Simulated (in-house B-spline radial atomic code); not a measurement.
**Tm¹⁰⁺: excited configurations**

Aim: the energies of several excited configurations of Tm¹⁰⁺ above a reference configuration, each from its own self-consistent run.

The numbers are computed with in-house B-spline radial atomic code version 1 (Dirac-Hartree-Fock, average of configuration, Fermi nucleus, basis-set limit), except any that are marked as measured or tabulated.

## 1. What is computed

- element: thulium (Z = 69)
- charge: +10
- electrons: 59
- configuration: [Kr] 4d10 4f11 5s2
- Hamiltonian: Dirac-Coulomb
- nucleus: Fermi, rms radius 5.226 fm

The outer shells:

[Kr] 4d10 4f11 5s2
```
[Kr] core
4d [↑↓][↑↓][↑↓][↑↓][↑↓]
4f [↑↓][↑↓][↑↓][↑↓][↑ ][↑ ][↑ ]
5s [↑↓]
```

The boxes draw the filling by Hund's rule, which heavy ions in jj coupling don't follow; these runs average over all states of the configuration.

Input settings:

```ini
Z = 69
electrons = 59.0
configuration = [Kr] 4d10 4f11 5s2
hamiltonian = dirac
method = hf
spin_polarised = False
nucleus = fermi
rms_radius = 5.2256
mass_number = 169
atomic_mass = 168.934218956
speed_of_light = 137.035999084
```

From the earlier run of the reference: total energy -13544.845496 hartree. Levels, eight at most:

| orbital | occupation | energy (eV) | <r> (bohr) |
| --- | --- | --- | --- |
| 4s1/2 | 2 | -665.02 | 0.4971 |
| 4p1/2 | 2 | -574.56 | 0.5066 |
| 4p3/2 | 4 | -526.24 | 0.5358 |
| 4d3/2 | 4 | -377.62 | 0.5592 |
| 4d5/2 | 6 | -368.62 | 0.5698 |
| 5s1/2 | 2 | -211.63 | 1.115 |
| 4f5/2 | 4.71429 | -187.30 | 0.6510 |
| 4f7/2 | 6.28571 | -185.88 | 0.6578 |

## 2. Configuration [Kr] 4d9 4f10 5s2 6d1 7g1

Settings: those of step 1 with these lines changed.

```diff
@@ -2,3 +2,3 @@
 electrons = 59.0
-configuration = [Kr] 4d10 4f11 5s2
+configuration = [Kr] 4d9 4f10 5s2 6d1 7g1
 hamiltonian = dirac
```

Run with:

```
python run_scf.py task.json out
```

task.json lists these runs, among others, and the program works through them in turn.

From the run's result record (rounded, not every field):

```text
{
  "status": "converged",
  "scf [iteration, energy, orbital gradient]": [
    [1, -13446.8587866, 1.85],
    [2, -13499.6705858, 1.54],
    [3, -13526.1637266, 0.361],
    [4, -13528.112533, 0.142],
    [5, -13528.1976088, 0.05],
    [6, -13528.229065, 0.00931],
    [7, -13528.230154, 0.000589],
    [8, -13528.2301554, 8.61e-05],
    [9, -13528.2301554, 4.81e-06],
    [10, -13528.2301554, 3.18e-07]
  ],
  "energy [hartree]": {"total": -13528.2301554, "kinetic": 14978.1591553, "nuclear": -33065.6632729, "coulomb": 4828.418537, "exact_exchange": -269.144574876},
  "breit [hartree]": {"gaunt": 15.01493, "retardation": -1.583933, "frequency_dependence": -0.2320128},
  "qed [hartree]": {"self_energy": 10.74234, "uehling": -1.869632, "wichmann_kroll": 0.06664108},
  "recoil [hartree]": 0.02778882,
  "total_with_corrections [hartree]": -13506.0640356,
  "orbitals [hartree, bohr; first row names the columns]": [
    ["name", "occ", "eps", "<r>"],
    ["1s1/2", 2.0, -2204.3241, 0.020009],
    ["2s1/2", 2.0, -383.61117, 0.084224],
    ["2p1/2", 2.0, -365.19554, 0.070153],
    ["2p3/2", 4.0, -329.08138, 0.077497],
    ["3s1/2", 2.0, -94.721553, 0.21976],
    ["3p1/2", 2.0, -86.628355, 0.20992],
    ["3p3/2", 4.0, -78.862845, 0.22354],
    ["3d3/2", 4.0, -65.278785, 0.19731],
    ["3d5/2", 6.0, -63.600926, 0.20156],
    ["4s1/2", 2.0, -26.110394, 0.49407],
    ["4p1/2", 2.0, -22.751274, 0.50277],
    ["4p3/2", 4.0, -20.945922, 0.53109],
    ["4d3/2", 3.6, -15.502515, 0.55023],
    ["4d5/2", 5.4, -15.163937, 0.56015],
    ["4f5/2", 4.2857, -8.4454491, 0.61467],
    ["4f7/2", 5.7143, -8.3886736, 0.6202],
    ["5s1/2", 2.0, -8.8359094, 1.0711],
    ["6d3/2", 0.4, -3.2177185, 2.4484],
    ["6d5/2", 0.6, -3.1929487, 2.4681],
    ["7g7/2", 0.44444, -1.2910943, 5.443],
    ["7g9/2", 0.55556, -1.2912542, 5.4422]
  ],
  "sum_r [bohr^k]": {"-1": 479.2313, "1": 29.75776, "2": 54.15755},
  "energy_minus_base [hartree]": 16.6153402,
  "energy_minus_base_with_corrections [hartree]": 16.6113811
}
```

It took 2 s on 1 thread, shared host.

energy_minus_base is the energy less that of the reference run.

## 3. Configuration [Kr] 4d9 4f10 5s2 5d1 6g1

Settings: those of step 2 with these lines changed.

```diff
@@ -2,3 +2,3 @@
 electrons = 59.0
-configuration = [Kr] 4d9 4f10 5s2 6d1 7g1
+configuration = [Kr] 4d9 4f10 5s2 5d1 6g1
 hamiltonian = dirac
```

From the record:

```text
{
  "status": "converged",
  "scf [iteration, energy, orbital gradient]": [
    [1, -13450.8766578, 1.85],
    [2, -13500.6541401, 1.59],
    [3, -13528.8696467, 0.363],
    [4, -13530.9084724, 0.135],
    [5, -13530.9960273, 0.0471],
    [6, -13531.0257691, 0.0115],
    [7, -13531.0273367, 0.000539],
    [8, -13531.027338, 0.000108],
    [9, -13531.0273381, 4.52e-06],
    [10, -13531.0273381, 2.24e-07]
  ],
  "energy [hartree]": {"total": -13531.0273382, "kinetic": 14980.922266, "nuclear": -33092.1105857, "coulomb": 4849.42973182, "exact_exchange": -269.268750336},
  "breit [hartree]": {"gaunt": 15.01618, "retardation": -1.584165, "frequency_dependence": -0.2320103},
  "qed [hartree]": {"self_energy": 10.742, "uehling": -1.869575, "wichmann_kroll": 0.06663907},
  "recoil [hartree]": 0.02779352,
  "total_with_corrections [hartree]": -13508.8604745,
  "orbitals [hartree, bohr; first row names the columns]": [
    ["name", "occ", "eps", "<r>"],
    ["1s1/2", 2.0, -2203.9381, 0.020009],
    ["2s1/2", 2.0, -383.2275, 0.084225],
    ["2p1/2", 2.0, -364.8112, 0.070154],
    ["2p3/2", 4.0, -328.69759, 0.077498],
    ["3s1/2", 2.0, -94.349827, 0.21977],
    ["3p1/2", 2.0, -86.256162, 0.20993],
    ["3p3/2", 4.0, -78.491487, 0.22355],
    ["3d3/2", 4.0, -64.9059, 0.19732],
    ["3d5/2", 6.0, -63.22832, 0.20157],
    ["4s1/2", 2.0, -25.749536, 0.49416],
    ["4p1/2", 2.0, -22.391469, 0.50286],
    ["4p3/2", 4.0, -20.586788, 0.53123],
    ["4d3/2", 3.6, -15.145498, 0.5505],
    ["4d5/2", 5.4, -14.807255, 0.56046],
    ["4f5/2", 4.2857, -8.0901767, 0.61706],
    ["4f7/2", 5.7143, -8.0336018, 0.62267],
    ["5s1/2", 2.0, -8.5316518, 1.0784],
    ["5d3/2", 0.4, -5.5039602, 1.3727],
    ["5d5/2", 0.6, -5.4449245, 1.3888],
    ["6g7/2", 0.44444, -1.7283561, 3.8114],
    ["6g9/2", 0.55556, -1.7285417, 3.8108]
  ],
  "sum_r [bohr^k]": {"-1": 479.6146, "1": 27.09113, "2": 32.4251},
  "energy_minus_base [hartree]": 13.8181575,
  "energy_minus_base_with_corrections [hartree]": 13.8149422
}
```

Wall time 1.9 s (1 thread, shared host).

## 4. Run with [Kr] 4d8 4f11 5s2 5f2

Settings: those of step 3 with these lines changed.

```diff
@@ -2,3 +2,3 @@
 electrons = 59.0
-configuration = [Kr] 4d9 4f10 5s2 5d1 6g1
+configuration = [Kr] 4d8 4f11 5s2 5f2
 hamiltonian = dirac
```

From the record:

```text
{
  "status": "converged",
  "scf [iteration, energy, orbital gradient]": [
    [1, -13437.8198661, 1.89],
    [2, -13488.0028082, 1.66],
    [3, -13518.8003885, 0.509],
    [4, -13523.8219677, 0.139],
    [5, -13524.157091, 0.0855],
    [6, -13524.2452614, 0.0156],
    [7, -13524.2475157, 0.00389],
    [8, -13524.2476627, 0.000194],
    [9, -13524.247663, 6.9e-06],
    [10, -13524.247663, 3.53e-07]
  ],
  "energy [hartree]": {"total": -13524.247663, "kinetic": 14973.8332441, "nuclear": -33081.9099329, "coulomb": 4852.16069972, "exact_exchange": -268.331673904},
  "breit [hartree]": {"gaunt": 14.99874, "retardation": -1.581419, "frequency_dependence": -0.2320185},
  "qed [hartree]": {"self_energy": 10.74245, "uehling": -1.869694, "wichmann_kroll": 0.0666433},
  "recoil [hartree]": 0.02779902,
  "total_with_corrections [hartree]": -13502.0951596,
  "orbitals [hartree, bohr; first row names the columns]": [
    ["name", "occ", "eps", "<r>"],
    ["1s1/2", 2.0, -2204.0924, 0.020009],
    ["2s1/2", 2.0, -383.32213, 0.084212],
    ["2p1/2", 2.0, -364.92191, 0.070142],
    ["2p3/2", 4.0, -328.7985, 0.077483],
    ["3s1/2", 2.0, -94.279104, 0.21969],
    ["3p1/2", 2.0, -86.19582, 0.20984],
    ["3p3/2", 4.0, -78.422949, 0.22345],
    ["3d3/2", 4.0, -64.857286, 0.19724],
    ["3d5/2", 6.0, -63.176264, 0.20149],
    ["4s1/2", 2.0, -25.612927, 0.49414],
    ["4p1/2", 2.0, -22.241348, 0.50287],
    ["4p3/2", 4.0, -20.438382, 0.53126],
    ["4d3/2", 3.2, -15.065646, 0.55029],
    ["4d5/2", 4.8, -14.728364, 0.5602],
    ["4f5/2", 4.7143, -7.9571433, 0.61569],
    ["4f7/2", 6.2857, -7.9005845, 0.62124],
    ["5s1/2", 2.0, -8.392104, 1.0766],
    ["5f5/2", 0.85714, -3.554394, 1.8057],
    ["5f7/2", 1.1429, -3.5448162, 1.812]
  ],
  "sum_r [bohr^k]": {"-1": 479.4667, "1": 25.55757, "2": 21.20756},
  "energy_minus_base [hartree]": 20.5978327,
  "energy_minus_base_with_corrections [hartree]": 20.5802571
}
```

It took 1.6 s on 1 thread, shared host.

## 5. [Kr] 4d8 4f11 5s2 6s1 7p1

Settings: those of step 4 with these lines changed.

```diff
@@ -2,3 +2,3 @@
 electrons = 59.0
-configuration = [Kr] 4d8 4f11 5s2 5f2
+configuration = [Kr] 4d8 4f11 5s2 6s1 7p1
 hamiltonian = dirac
```

From the record:

```text
{
  "status": "converged",
  "scf [iteration, energy, orbital gradient]": [
    [1, -13435.9827566, 1.9],
    [2, -13491.5439001, 1.76],
    [3, -13521.4483986, 0.39],
    [4, -13523.6150706, 0.139],
    [5, -13523.7023319, 0.0532],
    [6, -13523.7360776, 0.00999],
    [7, -13523.7374637, 0.000634],
    [8, -13523.7374678, 4.17e-05],
    [9, -13523.7374678, 3.37e-06],
    [10, -13523.7374678, 9.88e-08]
  ],
  "energy [hartree]": {"total": -13523.7374678, "kinetic": 14973.9736937, "nuclear": -33063.5643902, "coulomb": 4834.09161226, "exact_exchange": -268.238383511},
  "breit [hartree]": {"gaunt": 15.00338, "retardation": -1.581977, "frequency_dependence": -0.2320378},
  "qed [hartree]": {"self_energy": 10.74544, "uehling": -1.870164, "wichmann_kroll": 0.06665969},
  "recoil [hartree]": 0.02780122,
  "total_with_corrections [hartree]": -13501.5783678,
  "orbitals [hartree, bohr; first row names the columns]": [
    ["name", "occ", "eps", "<r>"],
    ["1s1/2", 2.0, -2204.3793, 0.020009],
    ["2s1/2", 2.0, -383.63522, 0.084214],
    ["2p1/2", 2.0, -365.22871, 0.070144],
    ["2p3/2", 4.0, -329.10766, 0.077485],
    ["3s1/2", 2.0, -94.613179, 0.21968],
    ["3p1/2", 2.0, -86.525908, 0.20984],
    ["3p3/2", 4.0, -78.75324, 0.22344],
    ["3d3/2", 4.0, -65.183886, 0.19724],
    ["3d5/2", 6.0, -63.503141, 0.20149],
    ["4s1/2", 2.0, -25.932358, 0.4938],
    ["4p1/2", 2.0, -22.554752, 0.50261],
    ["4p3/2", 4.0, -20.749442, 0.53099],
    ["4d3/2", 3.2, -15.372495, 0.5499],
    ["4d5/2", 4.8, -15.034584, 0.55977],
    ["4f5/2", 4.7143, -8.2569635, 0.61466],
    ["4f7/2", 6.2857, -8.1999824, 0.62018],
    ["5s1/2", 2.0, -8.6794331, 1.0704],
    ["6s1/2", 1.0, -4.3914228, 1.971],
    ["7p1/2", 0.33333, -2.4140795, 3.3836],
    ["7p3/2", 0.66667, -2.3522654, 3.4745]
  ],
  "sum_r [bohr^k]": {"-1": 479.2009, "1": 27.32474, "2": 31.26342},
  "energy_minus_base [hartree]": 21.1080279,
  "energy_minus_base_with_corrections [hartree]": 21.0970489
}
```

It took 1.7 s on 1 thread, shared host.

## 6. All configurations in order

| net move | configuration | energy above the reference (eV) | with Breit, QED, recoil (eV) | largest <r> (bohr) |
| --- | --- | --- | --- | --- |
| 4d, 4f → 5d, 6g | [Kr] 4d9 4f10 5s2 5d1 6g1 | 376.01 | 375.92 | 3.81 |
| 4d, 4f → 6d, 7g | [Kr] 4d9 4f10 5s2 6d1 7g1 | 452.13 | 452.02 | 5.44 |
| 2×4d → 2×5f | [Kr] 4d8 4f11 5s2 5f2 | 560.50 | 560.02 | 1.81 |
| 2×4d → 6s, 7p | [Kr] 4d8 4f11 5s2 6s1 7p1 | 574.38 | 574.08 | 3.47 |

At the bottom stands 4d, 4f → 5d, 6g (376.01 eV), at the top 2×4d → 6s, 7p (574.38 eV). 4 of them lie more than 2 % above the ionisation threshold that Koopmans' theorem gives (185.88 eV), where such states can decay by emitting an electron. Two partly filled shells share a symmetry and can mix in the average, which may lower the energy, for: 4d, 4f → 5d, 6g; 4d, 4f → 6d, 7g; 2×4d → 2×5f. These are averages over configurations, without correlation, not spectroscopic levels.
